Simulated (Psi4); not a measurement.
**[B2H2F2]− (SMILES [BH2-]B(F)F): U-wB97X-D/def2-SVP (sweep point 3)**

Aim: the vertical electron affinity of [B2H2F2]− at U-wB97X-D/def2-SVP (sweep point 3), from 2 runs. 

The results are computed with Psi4 1.11.

4 further runs of the same task are left out: 4 set aside as unsound or not needed.

**1. The system as given**

The species is [B2H2F2]− (6 atoms), meant as a doublet with charge -1. SMILES: `[BH2-]B(F)F`. The coordinates come from a GFN2-xTB relaxation.

Bond lengths: B1–B2 1.572 Å, B2–F3 1.417 Å, B2–F4 1.416 Å, B1–H5 1.209 Å, B1–H6 1.208 Å. Angles: B1–B2–F3 127.4°, B1–B2–F4 127.5°, F3–B2–F4 105.1°, B2–B1–H5 123.6°, B2–B1–H6 123.6°, H5–B1–H6 112.7°.

**2. A single-point energy at U-wB97X-D/def2-SVP (sweep point 3)**

The input, run.py:

```python
import psi4

psi4.set_memory(1600000000)
psi4.set_num_threads(1)
psi4.set_output_file('psi4.out', False)

molecule = psi4.geometry("""
-1 2
B     -0.61998135     1.42209450    -0.41696807
B      0.52846191    -1.20723264     0.35356776
F     -0.09805789    -3.61209810    -0.64403756
F      2.40528121    -1.68591916     2.20043489
H     -2.22921542     1.67936181    -2.01730154
H      0.01351154     3.40379359     0.52430451
units au
symmetry c1
""")

psi4.set_options({
    'basis': 'def2-SVP',
    'reference': 'uks',
    'puream': True,
    'scf_type': 'pk',
    'dft_radial_points': 35,
    'dft_spherical_points': 110,
    'maxiter': 150,
})

e, wfn = psi4.energy('wb97x-d', return_wfn=True)
print('E =', round(e, 9))
for k, v in sorted(psi4.core.scalar_variables().items()):
    print(f'{k:45s} {v:18.10f}')
```

Launch:

```
$ python run.py
```

psi4.out:

```text
[...]
  Running in c1 symmetry.
[...]
  Nuclear repulsion =   91.248502672931494
[...]
  Multiplicity = 2
[...]
  Nalpha       = 16
  Nbeta        = 15
[...]
    Number of basis functions: 66
[...]
   @UKS iter   1:  -250.29559422260255   -9.62158e-01   7.75931e-03 ADIIS/DIIS
[...]
   @UKS iter   8:  -250.42798590959333   -5.24359e-08   9.62527e-07 DIIS
[...]
   @S^2 Observed:                7.519999300E-01
[...]
    Orbital Energies [Eh]
    ---------------------
    Alpha Occupied:
       1A    -24.582253     2A    -24.582028     3A     -6.703669
       4A     -6.591422     5A     -1.059485     6A     -1.024859
       7A     -0.433918     8A     -0.380257     9A     -0.362367
      10A     -0.331604    11A     -0.308295    12A     -0.283179
      13A     -0.260309    14A     -0.183845    15A     -0.182366
      16A     -0.036526
    Alpha Virtual:
      17A      0.342291    18A      0.389595    19A      0.396084
      20A      0.432953    21A      0.492694    22A      0.503003
      23A      0.522484    24A      0.575992    25A      0.610363
[...]
  @UKS Final Energy:  -250.42798590959333
   => Energetics <=
    Nuclear Repulsion Energy =             91.2485026729314939
    One-Electron Energy =                -534.5785538984816867
    Two-Electron Energy =                 213.8553946826313563
    DFT Exchange-Correlation Energy =     -20.9521895112068037
    Empirical Dispersion Energy =          -0.0011398554677147
    VV10 Nonlocal Energy =                  0.0000000000000000
    Total Energy =                       -250.4279859095933318
[...]
 Multipole Moments:
 ------------------------------------------------------------------------------------
     Multipole            Electronic (a.u.)      Nuclear  (a.u.)        Total (a.u.)
 ------------------------------------------------------------------------------------
 L = 1.  Multiply by 2.5417464519 to convert [e a0] to [Debye]
 Dipole X            :          2.1435769           -1.5402047            0.6033721
 Dipole Y            :         -4.9128190            3.5327916           -1.3800274
 Dipole Z            :          1.4433792           -1.0375927            0.4057865
 Magnitude           :                                                    1.5598706
[...]
```

Standard output:

```text
E = -250.42798591
CURRENT ENERGY                                   -250.4279859096
CURRENT REFERENCE ENERGY                         -250.4279859096
DD SOLVATION ENERGY                                 0.0000000000
DFT FUNCTIONAL TOTAL ENERGY                      -250.4268460541
DFT TOTAL ENERGY                                 -250.4279859096
DFT VV10 ENERGY                                     0.0000000000
DFT XC ENERGY                                     -20.9521895112
DISPERSION CORRECTION ENERGY                       -0.0011398555
GRID ELECTRONS ALPHA                               16.0003931212
GRID ELECTRONS BETA                                15.0000552049
GRID ELECTRONS TOTAL                               31.0004483261
NUCLEAR REPULSION ENERGY                           91.2485026729
ONE-ELECTRON ENERGY                              -534.5785538985
PCM POLARIZATION ENERGY                             0.0000000000
PE ENERGY                                           0.0000000000
SCF ITERATION ENERGY                             -250.4279859096
SCF ITERATIONS                                      8.0000000000
SCF TOTAL ENERGY                                 -250.4279859096
TWO-ELECTRON ENERGY                               213.8553946826
WB97X-D DISPERSION CORRECTION ENERGY               -0.0011398555
XC GRID RADIAL POINTS                              35.0000000000
XC GRID SPHERICAL POINTS                          110.0000000000
XC GRID TOTAL POINTS                            22534.0000000000
```

It took 3 s on 1 thread of Intel Xeon Platinum 8488C (Sapphire Rapids), shared host; peak memory 0.28 GiB.

**3. Singlet [B2H2F2]2− at the same level**

The input, run.py:

```python
import psi4

psi4.set_memory(1600000000)
psi4.set_num_threads(1)
psi4.set_output_file('psi4.out', False)

molecule = psi4.geometry("""
-2 1
B     -0.61998135     1.42209450    -0.41696807
B      0.52846191    -1.20723264     0.35356776
F     -0.09805789    -3.61209810    -0.64403756
F      2.40528121    -1.68591916     2.20043489
H     -2.22921542     1.67936181    -2.01730154
H      0.01351154     3.40379359     0.52430451
units bohr
symmetry c1
""")

psi4.set_options(dict(reference='rks', puream=True, scf_type='pk', dft_radial_points=35, dft_spherical_points=110))

result = psi4.energy('wb97x-d/def2-SVP')
print('E =', round(result, 9))
```

Launch:

```
$ python run.py
```

psi4.out:

```text
[...]
  Running in c1 symmetry.
[...]
  Nuclear repulsion =   91.248502672931494
[...]
  Multiplicity = 1
[...]
  Nalpha       = 16
  Nbeta        = 16
[...]
    Number of basis functions: 66
[...]
   @RKS iter   1:  -249.88865364728889   -5.55217e-01   1.07064e-02 DIIS/ADIIS
[...]
   @RKS iter   8:  -250.20411401862034   -6.26998e-08   6.55898e-07 DIIS
[...]
    Orbital Energies [Eh]
    ---------------------
    Doubly Occupied:
       1A    -24.356088     2A    -24.355848     3A     -6.437149
       4A     -6.324669     5A     -0.835090     6A     -0.801517
       7A     -0.204059     8A     -0.139733     9A     -0.129971
      10A     -0.105637    11A     -0.075131    12A     -0.061715
      13A     -0.042333    14A      0.062627    15A      0.083923
      16A      0.239665
[...]
  @RKS Final Energy:  -250.20411401862034
   => Energetics <=
    Nuclear Repulsion Energy =             91.2485026729314939
    One-Electron Energy =                -541.5909935565853175
    Two-Electron Energy =                 221.2182225011951573
    DFT Exchange-Correlation Energy =     -21.0787057806939870
    Empirical Dispersion Energy =          -0.0011398554677147
    VV10 Nonlocal Energy =                  0.0000000000000000
    Total Energy =                       -250.2041140186203450
[...]
 Multipole Moments:
 ------------------------------------------------------------------------------------
     Multipole            Electronic (a.u.)      Nuclear  (a.u.)        Total (a.u.)
 ------------------------------------------------------------------------------------
 L = 1.  Multiply by 2.5417464519 to convert [e a0] to [Debye]
 Dipole X            :          3.0334794           -1.5402047            1.4932746
 Dipole Y            :         -6.9569734            3.5327916           -3.4241818
 Dipole Z            :          2.0441176           -1.0375927            1.0065249
 Magnitude           :                                                    3.8688477
[...]
```

On the terminal:

```text
E = -250.204114019
```

Wall time 2.6 s (1 thread of Intel Xeon Platinum 8488C (Sapphire Rapids), shared host); peak memory 0.28 GiB.

**4. Summary of results**

Level: U-wB97X-D/def2-SVP (sweep point 3).

| quantity | value |
| --- | --- |
| doublet [B2H2F2]−: total energy | -250.42799 Eh |
| doublet [B2H2F2]−: HOMO energy (highest over α and β) | -0.99 eV |
| doublet [B2H2F2]−: LUMO energy (lowest over α and β) | 5.60 eV |
| doublet [B2H2F2]−: dispersion energy | -2.99 kJ/mol |
| doublet [B2H2F2]−: ⟨S²⟩ | 0.752 |
| singlet [B2H2F2]2−: total energy | -250.20411 Eh |
| singlet [B2H2F2]2−: HOMO energy | 6.52 eV |
| singlet [B2H2F2]2−: LUMO energy | 15.88 eV |
| singlet [B2H2F2]2−: HOMO–LUMO gap (to an unbound level, set by the basis) | 9.35 eV |
| singlet [B2H2F2]2−: dispersion energy | -2.99 kJ/mol |
| vertical electron affinity (to the singlet dianion) | -6.092 eV |

What this shows: The dianion lies 6.09 eV (588 kJ/mol) above the anion: the electron isn't bound at this level, and such a value depends on the basis. Without diffuse functions anions come out too high. The HOMO (singlet [B2H2F2]2−) lies at positive energy, 6.52 eV; only total energies tell whether the electron is bound.
